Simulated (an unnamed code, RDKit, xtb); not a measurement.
# C3H11FGeSi: ranking a sample of isomers, part 2 of 2

Which of a sample of isomers of C3H11FGeSi is the most stable in the gas at 298.15 K, and what are its properties? The sample is small against all isomers, and the most stable one of this formula need not be in it.

xtb, the unnamed code and PySCF; isolated molecules.

## 9. Energies at the top level

Each finalist gets a single point at CCSD(T)/def2-SVP + MP2/def2-TZVPP - MP2/def2-SVP.

c202a, CCSD(T)/def2-SVP:

input.yaml reads:

```yaml
crystal:
  periodic: [false, false, false]
  atoms:
    - {symbol: C, position_ang: [2.801112, -0.579267, 1.987892]}
    - {symbol: C, position_ang: [1.432592, 0.091864, 1.977226]}
    - {symbol: C, position_ang: [0.711790, -1.281645, -0.868192]}
    - {symbol: F, position_ang: [-0.037681, -2.458830, 1.735869]}
    - {symbol: Ge, position_ang: [0.116029, -0.899017, 0.943475]}
    - {symbol: Si, position_ang: [1.202636, 0.228543, -1.874199]}
    - {symbol: H, position_ang: [3.520414, -0.019947, 2.606256]}
    - {symbol: H, position_ang: [2.740045, -1.601627, 2.391450]}
    - {symbol: H, position_ang: [3.229030, -0.648196, 0.974972]}
    - {symbol: H, position_ang: [1.489970, 1.111799, 1.559360]}
    - {symbol: H, position_ang: [1.034257, 0.197687, 2.999496]}
    - {symbol: H, position_ang: [-1.294294, -0.279186, 0.972469]}
    - {symbol: H, position_ang: [1.573262, -1.966573, -0.798244]}
    - {symbol: H, position_ang: [-0.093720, -1.824784, -1.388841]}
    - {symbol: H, position_ang: [2.373870, 0.912121, -1.241869]}
    - {symbol: H, position_ang: [1.571278, -0.148540, -3.272731]}
    - {symbol: H, position_ang: [0.072523, 1.207729, -1.929201]}
basis:
  gaussian:
    orbitals: def2-SVP
magnetization:
  spin_polarized: false
correlation:
  method: ccsd_t
  frozen_orbitals: {H: 0, F: 1, C: 1, Ge: 9, Si: 5}
```

Run with:

```
$ dft run input.yaml --threads 4 --pin off --max-ram 7830MiB --events-out events.jsonl --progress --plain --runs-dir runs
```

What it wrote, shortened:

```text
Warning: RAYON_NUM_THREADS=4 ignored (pool sized by the plan → 4); use --threads N
Functional definition: HF
  name "HF"
[...]
1616 factors; integrals over basis functions are off by at most 1.3e-3 eV
[...]
mean field -70294.48101228 eV, -2583.2745298906 hartree, gradient 1.3e-6 eV, S^2 0.000000; 0 other end points of the search recorded, 0 dependent functions left out
18 core orbitals not correlated: weight in the atoms' cores, before any rotation towards them, 1.000 or more for the frozen orbitals, at most 0.000 for the correlated occupied ones
reference -70294.48101228 eV, -2583.2745298906 hartree; 24, 24 occupied and 119, 119 virtual orbitals, 1616 factors
second order -25.98767838 eV of doubles, -0.00000000 eV of singles
cycle   1  -26.88148979 eV  change   -8.9e-1 eV  update   1.2e-1
[...]
cycle   8  -27.77367824 eV  change    1.5e-5 eV  update   4.0e-5
perturbative correction -0.73974294 eV, -0.0271850518 hartree
Total energy: -70322.99443346 eV, -2584.3223787919 hartree
```

Wall time 49 s (4 threads of Arm Neoverse V1, shared host); peak memory 1.7 GiB.

## 10. c202a at MP2/def2-TZVPP

Changes to input.yaml since step 9:

```diff
@@ -22,7 +22,5 @@
   gaussian:
-    orbitals: def2-SVP
-magnetization:
-  spin_polarized: false
+    orbitals: def2-TZVPP
 correlation:
-  method: ccsd_t
+  method: mp2
   frozen_orbitals: {H: 0, F: 1, C: 1, Ge: 9, Si: 5}
```

Run with:

```
$ dft run input.yaml --threads 4 --pin off --max-ram 7830MiB --events-out events.jsonl --progress --plain --runs-dir runs
```

What it wrote:

```text
Warning: RAYON_NUM_THREADS=4 ignored (pool sized by the plan → 4); use --threads N
Functional definition: HF
  name "HF"
  exchange = exact_x
  correlation = 0
2159 factors; integrals over basis functions are off by at most 1.2e-3 eV
mean field evaluation 1: about -70306.1723 eV, gradient 4.5e1 eV
mean field evaluation 2: about -70306.4045 eV, gradient 4.6e1 eV
mean field evaluation 4: about -70311.4453 eV, gradient 5.1e0 eV
mean field evaluation 8: about -70311.5307 eV, gradient 3.1e-1 eV
mean field -70311.53137331 eV, -2583.9011191014 hartree, gradient 5.2e-6 eV, S^2 0.000000; 0 other end points of the search recorded, 0 dependent functions left out
18 core orbitals not correlated: weight in the atoms' cores, before any rotation towards them, 1.000 or more for the frozen orbitals, at most 0.000 for the correlated occupied ones
reference -70311.53137331 eV, -2583.9011191014 hartree; 24, 24 occupied and 326, 326 virtual orbitals, 2159 factors
second order -31.85693248 eV of doubles, -0.00000000 eV of singles
Total energy: -70343.38830579 eV, -2585.0718397766 hartree
```

Run time: 12 s. Hardware: 4 threads of Arm Neoverse V1, shared host; peak memory 1.4 GiB.

## 11. c582b at CCSD(T)/def2-SVP

input.yaml reads:

```yaml
crystal:
  periodic: [false, false, false]
  atoms:
    - {symbol: C, position_ang: [-0.566347, -0.164280, 2.401767]}
    - {symbol: C, position_ang: [-0.482380, -0.486578, 0.904380]}
    - {symbol: C, position_ang: [1.416941, -1.886134, -1.343047]}
    - {symbol: F, position_ang: [1.618527, -2.432601, 1.564416]}
    - {symbol: Ge, position_ang: [1.301022, -1.125296, 0.433969]}
    - {symbol: Si, position_ang: [-1.032986, 0.955688, -0.178969]}
    - {symbol: H, position_ang: [-0.249237, -1.023785, 3.011968]}
    - {symbol: H, position_ang: [0.085194, 0.684003, 2.668710]}
    - {symbol: H, position_ang: [-1.591502, 0.103802, 2.704274]}
    - {symbol: H, position_ang: [-1.153525, -1.331116, 0.660665]}
    - {symbol: H, position_ang: [-1.021280, 0.568434, -1.624603]}
    - {symbol: H, position_ang: [-0.111959, 2.121803, 0.000961]}
    - {symbol: H, position_ang: [-2.416564, 1.386833, 0.192079]}
    - {symbol: H, position_ang: [2.388263, -0.072771, 0.729517]}
    - {symbol: H, position_ang: [0.628524, -2.640091, -1.481096]}
    - {symbol: H, position_ang: [1.289558, -1.101192, -2.103485]}
    - {symbol: H, position_ang: [2.394718, -2.365705, -1.491478]}
basis:
  gaussian: {orbitals: def2-SVP}
correlation: {method: ccsd_t, frozen_orbitals: {H: 0, F: 1, C: 1, Ge: 9, Si: 5}}
```

Run with:

```
$ dft run input.yaml --threads 4 --pin off --max-ram 7830MiB --events-out events.jsonl --progress --plain --runs-dir runs
```

What it wrote, shortened:

```text
Warning: RAYON_NUM_THREADS=4 ignored (pool sized by the plan → 4); use --threads N
Functional definition: HF
  name "HF"
[...]
1612 factors; integrals over basis functions are off by at most 1.2e-3 eV
[...]
mean field -70294.40381473 eV, -2583.2716929329 hartree, gradient 1.3e-6 eV, S^2 0.000000; 0 other end points of the search recorded, 0 dependent functions left out
18 core orbitals not correlated: weight in the atoms' cores, before any rotation towards them, 1.000 or more for the frozen orbitals, at most 0.000 for the correlated occupied ones
reference -70294.40381473 eV, -2583.2716929329 hartree; 24, 24 occupied and 119, 119 virtual orbitals, 1612 factors
second order -26.03560380 eV of doubles, -0.00000000 eV of singles
cycle   1  -26.90881497 eV  change   -8.7e-1 eV  update   1.2e-1
[...]
cycle   8  -27.80809088 eV  change    1.8e-5 eV  update   4.2e-5
perturbative correction -0.74801515 eV, -0.0274890496 hartree
Total energy: -70322.95992075 eV, -2584.3211104734 hartree
```

It took 52 s on 4 threads of Arm Neoverse V1, shared host; peak memory 1.6 GiB.

## 12. The ranking

Energies in kcal/mol from c202a; G adds the thermal terms to the CCSD(T)/def2-SVP + MP2/def2-TZVPP - MP2/def2-SVP energy. The columns left of the relaxed level are at the tight-binding geometries.

| label | SMILES | spin | GFN2-xTB | HF/STO-3G | r2SCAN-D4/def2-SVP | PBE0-D3(BJ)/def2-SVP | HF/def2-SVP | MP2/def2-SVP | CCSD(T)/def2-SVP + MP2/def2-TZVPP - MP2/def2-SVP | G | share at equilibrium | T1 |
| --- | --- | --- | --- | --- | --- | --- | --- | --- | --- | --- | --- | --- |
| c202a | C[CH2][Ge@H]([F])[CH2][SiH3] | singlet | 0.0 | 0.0 | 0.0 | 0.0 | 0.0 | 0.0 | 0.0 | 0.0 | 78.8 % | 0.010 |
| c582b | C[C@@H]([SiH3])[Ge@H]([CH3])[F] | singlet | 0.4 | 2.0 | 0.9 | 1.1 | 1.8 | 0.7 | 1.0 | 0.8 | 21.2 % | 0.010 |
| c421c | CCC[SiH2][GeH2][F] | singlet | -12.0 | 2.8 | 5.3 | 3.3 | 6.4 | 6.7 | 8.5 | 10.3 | < 0.1 % | 0.010 |

Lowest found: c202a, `C[CH2][Ge@H]([F])[CH2][SiH3]`, a singlet. Bond lengths: C1–C2 1.524 Å, C2–Ge5 1.945 Å, C3–Ge5 1.945 Å, F4–Ge5 1.756 Å, C3–Si6 1.880 Å, C1–H7 1.101 Å, C1–H8 1.101 Å, C1–H9 1.102 Å, C2–H10 1.104 Å, C2–H11 1.102 Å, Ge5–H12 1.541 Å, C3–H13 1.103 Å, C3–H14 1.102 Å, Si6–H15 1.496 Å, Si6–H16 1.495 Å, Si6–H17 1.496 Å. Some angles: C1–C2–Ge5 112.8°, C2–Ge5–C3 112.8°, C2–Ge5–F4 105.8°, C3–Ge5–F4 105.8°, Ge5–C3–Si6 114.9°, C1–C2–H10 111.3°, C1–C2–H11 111.1°, Ge5–C2–H10 107.7°, Ge5–C2–H11 107.3°, C2–C1–H7 111.5°.

```xyz
17

C     2.8011   -0.5793    1.9879
C     1.4326    0.0919    1.9772
C     0.7118   -1.2816   -0.8682
F    -0.0377   -2.4588    1.7359
Ge    0.1160   -0.8990    0.9435
Si    1.2026    0.2285   -1.8742
H     3.5204   -0.0199    2.6063
H     2.7400   -1.6016    2.3914
H     3.2290   -0.6482    0.9750
H     1.4900    1.1118    1.5594
H     1.0343    0.1977    2.9995
H    -1.2943   -0.2792    0.9725
H     1.5733   -1.9666   -0.7982
H    -0.0937   -1.8248   -1.3888
H     2.3739    0.9121   -1.2419
H     1.5713   -0.1485   -3.2727
H     0.0725    1.2077   -1.9292
```

## 13. Results

What follows sums up all 2 parts.

```
                                 quantity                                                                    value
                   lowest structure found                                    C[CH2][Ge@H]([F])[CH2][SiH3], singlet
                            next finalist       C[C@@H]([SiH3])[Ge@H]([CH3])[F], singlet, 0.8 kcal/mol higher in G
share at equilibrium, among the finalists                                                                   78.8 %
                                   funnel  18 starts, 18 minima at GFN2-xTB, 8 screening runs, 3 relaxed, 3 ranked
```

**Reading.** The lowest structure found is `C[CH2][Ge@H]([F])[CH2][SiH3]`. Its margin of 0.8 kcal/mol is inside the likely error of CCSD(T)/def2-SVP + MP2/def2-TZVPP - MP2/def2-SVP with harmonic terms (about 1.5 kcal/mol), so the order of the first two is not settled. HF/STO-3G, r2SCAN-D4/def2-SVP, PBE0-D3(BJ)/def2-SVP, HF/def2-SVP and MP2/def2-SVP already put its bonding pattern lowest among the structures in one piece; GFN2-xTB favours the singlet CCC[SiH2][GeH2][F]. 4 minima inside the window were never screened. The search is not exhaustive (a finite list of starts, one conformer a finalist), so a lower isomer can't be ruled out. Only 5 drawn patterns were tried, so whole families of isomers are missing, and the result ranks this sample alone.
